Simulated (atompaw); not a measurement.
# A PAW (atompaw) potential for zinc, from input to tests

Task: generate the file, and judge it by its logarithmic derivatives, its ghosts and its cutoff.

Program: atompaw 4.2.0.5. Reference atom: PBEsol, scalar-relativistic, spherical and spin-unpolarised. All values are calculated.

**1. Starting point**

Typed settings, in words:

```
element                 : zinc (Zn, Z = 30)
type                    : PAW
frozen core             : [Ar]
valence charge          : 12
reference configuration : 3d10 4s2 4p0
partial waves           : 4s (bound): rc 3.00 bohr; 4s channel at 2.5 Ry: rc 2.00 bohr; 4p (bound, empty): rc 3.00 bohr; 4p channel at 4.55 Ry: rc 3.00 bohr; 3d (bound): rc 1.10 bohr; 3d channel at 1.7 Ry: rc 1.10 bohr
local potential         : troulliermartins scheme with l = 3 at 0 Ry, radius 2.35 bohr
core correction         : smooth core density matched at 2.15 bohr
augmentation charge     : besselshape compensation charge, radius 2.35 bohr; PAW radius 3.00 bohr; waves and projectors: custom rrkj vanderbiltortho
```

An earlier all-electron run gives the scale for the radii.

All-electron outer shells of the reference configuration (PBEsol, scalar-relativistic, ld1.x):

```tsv
shell	level (eV)	outermost node (bohr)	outermost maximum (bohr)
3s	-128.92	0.28	0.59
3p	-83.26	0.25	0.59
3d	-10.17	–	0.56
4s	-6.00	0.85	2.09
4p	-1.07	0.92	3.04
```

**2. Generation**

Contents of Zn.input:

```
Zn 30
GGA-PBESOL scalarrelativistic loggrid 1500 logderivrange -3 5 201
4 4 3 0 0 0
4 1 0
0 0 0
c
c
c
v
c
c
v
v
2
3.00 2.35 2.35 2.15
y
2.5
n
y
4.55
n
y
1.7
n
custom rrkj vanderbiltortho besselshape
3 0 troulliermartins
3.00
2.00
3.00
3.00
1.10
1.10
PWSCFOUT
UPFDX 0.0125d0 UPFXMIN -7.d0 UPFZMESH 30.d0
END
```

On the command line:

```sh
$ atompaw < Zn.input > Zn.log
```

Output in the file Zn (summary file):

```text
 Completed calculations for Zn (AE)

 Exchange-correlation type: GGA, Perdew-Burke-Ernzerhof modified (PBEsol)

 Radial integration grid is logarithmic 
 r0 =   2.7940573E-04 h =   8.3821719E-03   n =      1500 rmax =   8.0000000E+01

 Scalar relativistic calculation

 AEatom converged in  44 iterations
   nz     =  30.00
   delta  =       1.273166012635E-17

 All Electron Orbital energies:         
  n  l      occupancy      energy
  1  0      2.0000000E+00 -6.9950447E+02
  2  0      2.0000000E+00 -8.5058369E+01
  3  0      2.0000000E+00 -9.4756721E+00
  4  0      2.0000000E+00 -4.4086323E-01
  2  1      6.0000000E+00 -7.3753320E+01
  3  1      6.0000000E+00 -6.1192042E+00
  4  1      0.0000000E+00 -7.9042663E-02
  3  2      1.0000000E+01 -7.4739598E-01

 Total energy
   Total                    :    -3589.20172691634798

 ---
 Completed calculations for Zn (SC)

 Exchange-correlation type: GGA, Perdew-Burke-Ernzerhof modified (PBEsol)

 Radial integration grid is logarithmic 
 r0 =   2.7940573E-04 h =   8.3821719E-03   n =      1500 rmax =   8.0000000E+01

 Scalar relativistic calculation

 SCatom converged in   1 iterations
   nz     =  30.00
   delta  =       8.353014718513E-18

 Valence Electron Orbital energies:         
  n  l      occupancy      energy
   4  0      2.0000000E+00 -4.4086323E-01
   4  1      0.0000000E+00 -7.9042663E-02
   3  2      1.0000000E+01 -7.4739598E-01

 Total energy
   Total                    :    -3589.20172691612015
   Valence                  :     -240.92330436241582

 PAW parameters: 
       lmax =            2
         rc =    3.0177403361801325     
        irc =         1109
   rc_shape =    2.3664710904572814     
    rc_vloc =    2.3664710904572814     
    rc_core =    2.1580058091843526     
   Vloc: Norm-conserving Troullier-Martins with l= 3;e=   0.0000E+00
   Projector type: RRKJ pseudization + Vanderbilt ortho.
   Bessel compensation charge shape zeroed at   2.3665E+00

 Number of basis functions     6
 No.   n  nodes  l      Energy         Cp coeff         Occ
  1    4    3    0   -0.4408632E+00  0.7579405E+01  0.2000000E+01
  2  999    4    0    0.2500000E+01  0.2529990E+01  0.0000000E+00
  3    4    2    1   -0.7904266E-01  0.2387597E+02  0.0000000E+00
  4  999    3    1    0.4550000E+01  0.5969051E+00  0.0000000E+00
  5    3    0    2   -0.7473960E+00 -0.1199582E+02  0.1000000E+02
  6  999    1    2    0.1700000E+01 -0.2276400E+02  0.0000000E+00

 Eigenvalues of overlap operator (in the basis of projectors):
    1        4.17904594E-01
    2        4.33760824E-01
    3        2.78292501E+00
    4        5.72192050E+00
    5        1.48810791E+01
    6        8.26467525E+03

 Orbital leakage outside PAW augmentation regions
   orb  is_core?  %out_of_sphere
   1 0    T           0.00
   2 0    T           0.00
   3 0    T           0.00
   4 0    F          30.60
   2 1    T          -0.00
   3 1    T           0.00
   4 1    F          69.63
   3 2    F           0.72

 Summary of PAW energies
   Total valence energy     :   -240.92324955289831
   Smooth energy            :     58.64662942980651
   One center               :   -299.56987898270484
   Smooth kinetic           :     77.68204481209327
   Vloc energy              :     -9.59593618738317
   Smooth exch-corr         :    -10.76332174545700
   One-center xc            :   -129.37126492224749
```

Wall time 5.2 s (1 thread of Intel Xeon 6975P-C, shared host).

Partial waves on a coarse radial grid (AE all-electron, PS pseudo):

| r (bohr) | 3d AE | 3d PS | 4p AE | 4p PS |
| --- | --- | --- | --- | --- |
| 0.115 | 0.1643 | 0.0123 | 0.0949 | 0.0028 |
| 0.231 | 0.5476 | 0.0905 | 0.0140 | 0.0113 |
| 0.346 | 0.8478 | 0.2585 | -0.0985 | 0.0251 |
| 0.462 | 1.0004 | 0.4880 | -0.1554 | 0.0440 |
| 0.577 | 1.0349 | 0.7067 | -0.1547 | 0.0670 |
| 0.692 | 1.0007 | 0.8502 | -0.1176 | 0.0937 |
| 0.808 | 0.9323 | 0.8906 | -0.0616 | 0.1236 |
| 0.923 | 0.8516 | 0.8477 | 0.0007 | 0.1553 |
| 1.038 | 0.7691 | 0.7693 | 0.0632 | 0.1882 |
| 1.154 | 0.6896 | 0.6896 | 0.1231 | 0.2218 |
| 1.269 | 0.6167 | 0.6167 | 0.1775 | 0.2547 |
| 1.385 | 0.5501 | 0.5501 | 0.2270 | 0.2868 |
| 1.500 | 0.4909 | 0.4909 | 0.2706 | 0.3169 |
| 1.615 | 0.4381 | 0.4381 | 0.3091 | 0.3449 |
| 1.731 | 0.3908 | 0.3908 | 0.3429 | 0.3707 |
| 1.846 | 0.3492 | 0.3492 | 0.3720 | 0.3934 |
| 1.962 | 0.3120 | 0.3120 | 0.3971 | 0.4136 |
| 2.077 | 0.2792 | 0.2792 | 0.4183 | 0.4307 |
| 2.192 | 0.2500 | 0.2500 | 0.4361 | 0.4452 |
| 2.308 | 0.2239 | 0.2239 | 0.4510 | 0.4572 |
| 2.423 | 0.2008 | 0.2008 | 0.4629 | 0.4669 |
| 2.538 | 0.1801 | 0.1801 | 0.4722 | 0.4745 |
| 2.654 | 0.1616 | 0.1616 | 0.4793 | 0.4804 |
| 2.769 | 0.1451 | 0.1451 | 0.4842 | 0.4846 |
| 2.885 | 0.1303 | 0.1303 | 0.4873 | 0.4874 |
| 3.000 | 0.1171 | 0.1171 | 0.4887 | 0.4887 |

**3. Scattering by logarithmic derivatives**

Taken from the files of the generation run. The phase is arctan(r·u′/u) with u = r·R, unwrapped, with energies in Ry. A pole is an energy at which the radial function vanishes at the test radius. The pseudo phase is shifted by a multiple of π to meet the all-electron one at the reference energy. Levels narrower than the energy grid can be missing from the poles. The last column is the largest difference on the grid between −1 and +1 Ry.

| channel | radius (bohr) | reference (Ry) | poles AE | poles PS | window around the reference with phases within 0.05 rad (Ry) | largest difference near zero (rad) |
| --- | --- | --- | --- | --- | --- | --- |
| s | 3.02 | -0.44 | 0.28 | 0.28 | the whole range | 0.001 |
| p | 3.02 | -0.08 | 1.15 | 1.13 | below 3.1 | 0.004 |
| d | 3.02 | -0.75 | -0.72, 2.74 | -0.72, 2.74 | below 4.8 | 0.000 |

Phases (rad) along the scan:

```csv
E (Ry),p AE,p PS,d AE,d PS
-3.00,1.369,1.367,1.386,1.386
-2.52,1.347,1.346,1.371,1.371
-2.04,1.318,1.316,1.350,1.350
-1.56,1.272,1.271,1.320,1.320
-1.08,1.191,1.190,1.261,1.261
-0.60,0.999,0.998,-1.802,-1.801
-0.12,0.171,0.171,-1.950,-1.950
0.36,-1.173,-1.176,-2.147,-2.147
0.84,-1.484,-1.488,-2.778,-2.778
1.32,-1.608,-1.614,-4.037,-4.037
1.80,-1.698,-1.705,-4.472,-4.472
2.28,-1.799,-1.810,-4.628,-4.628
2.76,-1.977,-1.999,-4.715,-4.715
3.24,-2.540,-2.601,-4.784,-4.784
3.72,-3.915,-3.938,-4.856,-4.857
4.20,-4.382,-4.384,-4.965,-4.969
4.68,-4.532,-4.532,-5.222,-5.246
```

**4. Cutoff and ghost test in a Bessel basis**

A separate test, outside the generator: the pseudo-atom's Hamiltonian at the reference potential is diagonalised in spherical Bessel functions j_l(qr) that vanish at 20 bohr, with q² up to the cutoff.

All-electron valence levels (Ry): 4s -0.4409, 4p -0.0790, 3d -0.7474. The lowest levels of each channel (Ry) by cutoff; the last column sums, over occupied levels, occupation times the distance from the level at 400 Ry. A positive value at high cutoff is not a bound level.

```
cutoff (Ry)     s #1     p #1     d #1    f #1  Σ f·Δε (mRy)
          8  -0.4409  -0.0790   0.0667  0.1146        8140.2
         21  -0.4409  -0.0790   0.0661  0.1146        8134.6
         45  -0.4409  -0.0790  -0.3362  0.1146        4111.1
         80  -0.4409  -0.0790  -0.7424  0.1146          49.5
        120  -0.4409  -0.0790  -0.7465  0.1146           8.8
        140  -0.4409  -0.0790  -0.7471  0.1146           2.5
        200  -0.4409  -0.0790  -0.7473  0.1146           0.7
        260  -0.4409  -0.0790  -0.7473  0.1146           0.2
        400  -0.4409  -0.0790  -0.7473  0.1146           0.0
```

The sum stays within 10 mRy from 120 Ry and within 1 mRy from 200 Ry. The sum leaves out empty levels, which can need more. Ghost test: no level below the all-electron spectrum of its channel (s, p, d, f tested).

**5. Outcome**

```
                                                quantity                     value
               cutoffs for 10 and 1 mRy, occupied levels         120 Ry and 200 Ry
                                            bound ghosts                none found
largest phase difference near zero energy, channels read                 0.004 rad
         lowest eigenvalue of the overlap (Bessel basis)                 0.608 (s)
        share of valence orbitals outside the PAW sphere  4s 31 %, 4p 70 %, 3d 1 %
                                                UPF file                   written
```

**Reading.** The potential is hard: the looser tolerance needs 120 Ry. The slowest occupied level is 3d: taken alone it needs 120 Ry to come within 1 mRy, against 6 Ry or less for 4s. It is free of bound ghosts as far as tested. Near zero energy the phases of the channels with partial waves agree within 0.004 rad.
